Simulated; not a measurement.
# BHLYP/def2-SVPD (core potential) run of SnH4 (SMILES [SnH4])

Aim: the electronic atomisation energy of SnH4 at BHLYP/def2-SVPD (core potential), from 3 runs. 

Program for the calculation: unnamed code.

30 further runs of the same task are left out: 1 that didn't finish, 29 set aside as unsound or not needed.

## (1) The structure to begin with

The species is SnH4 (5 atoms), meant as a singlet with charge 0. SMILES: `[SnH4]`. The coordinates come from a PBE0-D4/def2-TZVP relaxation.

Bond lengths: Sn1–H2 1.704 Å, Sn1–H3 1.704 Å, Sn1–H4 1.704 Å, Sn1–H5 1.704 Å. Angles: H2–Sn1–H3 109.5°, H2–Sn1–H4 109.5°, H2–Sn1–H5 109.5°, H3–Sn1–H4 109.5°, H3–Sn1–H5 109.5°, H4–Sn1–H5 109.5°.

## (2) The energy at BHLYP/def2-SVPD (core potential)

Input file in.yaml:

```yaml
crystal:
  periodic: [false, false, false]
  atoms:
    - {symbol: Sn, position_ang: [0.000030, 0.000010, 0.000040]}
    - {symbol: H, position_ang: [0.823920, -0.853480, 1.222940]}
    - {symbol: H, position_ang: [-1.563610, 0.403420, 0.543140]}
    - {symbol: H, position_ang: [-0.116810, -0.974610, -1.392490]}
    - {symbol: H, position_ang: [0.856470, 1.424640, -0.373640]}
basis:
  gaussian: {orbitals: def2-SVPD}
hamiltonian: {xc: {name: BHLYP}}
output: {orbitals: {seedname: orbitals}}
accuracy: high
```

Command:

```
$ dft run in.yaml --threads 1 --pin off --max-ram 3480MiB --events-out events.jsonl --progress --plain --runs-dir runs
```

Log:

```text
Warning: RAYON_NUM_THREADS=1 ignored (pool sized by the plan → 1); use --threads N
Functional definition: BHLYP
  name "BHLYP"
  parameter a = 0.5
  exchange = (1 - a)*b88_x + a*exact_x
  correlation = lyp_c
1488 factors; integrals over basis functions are off by at most 2.8e-9 eV
mean field evaluation 1: about -5893.3698 eV, gradient 5.7e0 eV
mean field evaluation 2: about -5893.4553 eV, gradient 1.9e0 eV
mean field evaluation 4: about -5893.4628 eV, gradient 5.7e-1 eV
mean field evaluation 8: about -5893.4636 eV, gradient 3.4e-3 eV
mean field -5893.46360013 eV, -216.5807925718 hartree, gradient 5.2e-8 eV, S^2 0.000000; 0 other end points of the search recorded, 0 dependent functions left out
reference -5893.46362486 eV, -216.5807934805 hartree; 13, 13 occupied and 51, 51 virtual orbitals, 1488 factors
Total energy: -5893.46362486 eV, -216.5807934805 hartree
```

Wall time 6 s (1 thread of Intel Xeon Platinum 8259CL at 2.50GHz (Skylake/Cascade Lake), shared host); peak memory 0.19 GiB.

## (3) The H atom at the same level

Input file job.yaml:

```yaml
crystal:
  periodic: [false, false, false]
  atoms:
    - symbol: H
      position_ang: [0.000000, 0.000000, 0.000000]
basis:
  gaussian:
    orbitals: def2-SVPD
magnetization:
  spin_polarized: true
  initial_magnetization: 1
hamiltonian:
  xc: {name: BHLYP}
accuracy: high
```

Command:

```
$ dft run job.yaml --threads 1 --pin off --max-ram 3480MiB --events-out events.jsonl --progress --plain --runs-dir runs
```

Log:

```text
Warning: RAYON_NUM_THREADS=1 ignored (pool sized by the plan → 1); use --threads N
Functional definition: BHLYP
  name "BHLYP"
  parameter a = 0.5
  exchange = (1 - a)*b88_x + a*exact_x
  correlation = lyp_c
33 factors; integrals over basis functions are off by at most 4.9e-10 eV
mean field evaluation 1: about -13.5381 eV, gradient 8.2e-1 eV
mean field evaluation 2: about -13.5466 eV, gradient 1.5e-1 eV
mean field evaluation 4: about -13.5469 eV, gradient 1.0e-4 eV
mean field evaluation 8: about -13.5469 eV, gradient 2.4e-8 eV
mean field -13.54689866 eV, -0.4978393432 hartree, gradient 2.4e-8 eV, S^2 0.750000; 0 other end points of the search recorded, 0 dependent functions left out
reference -13.54691167 eV, -0.4978398215 hartree; 1, 0 occupied and 7, 8 virtual orbitals, 33 factors
Total energy: -13.54691167 eV, -0.4978398215 hartree
```

Run time: 0.2 s. Hardware: 1 thread of Intel Xeon Platinum 8259CL at 2.50GHz (Skylake/Cascade Lake), shared host.

## (4) The Sn atom

Input file run.yaml:

```yaml
crystal:
  periodic: [false, false, false]
  atoms:
    - {symbol: Sn, position_ang: [0.000000, 0.000000, 0.000000]}
basis:
  gaussian: {orbitals: def2-SVPD}
accuracy: high
hamiltonian: {xc: {name: BHLYP}}
magnetization: {spin_polarized: true, initial_magnetization: 2}
total_charge: 0
```

Run the same way, it converges to -214.18418 Eh (log not shown).

## (5) What came out

At BHLYP/def2-SVPD (core potential):

```
                     quantity          value
       molecule: total energy  -216.58079 Eh
        molecule: HOMO energy      -10.31 eV
        molecule: LUMO energy        0.44 eV
      molecule: HOMO–LUMO gap       10.75 eV
         H atom: total energy    -0.49784 Eh
                 H atom: ⟨S²⟩          0.750
        Sn atom: total energy  -214.18418 Eh
                Sn atom: ⟨S²⟩          2.004
electronic atomisation energy      11.027 eV
```

Taking the molecule apart into free atoms costs 11.03 eV (1064 kJ/mol), before zero-point energy and without spin-orbit coupling.
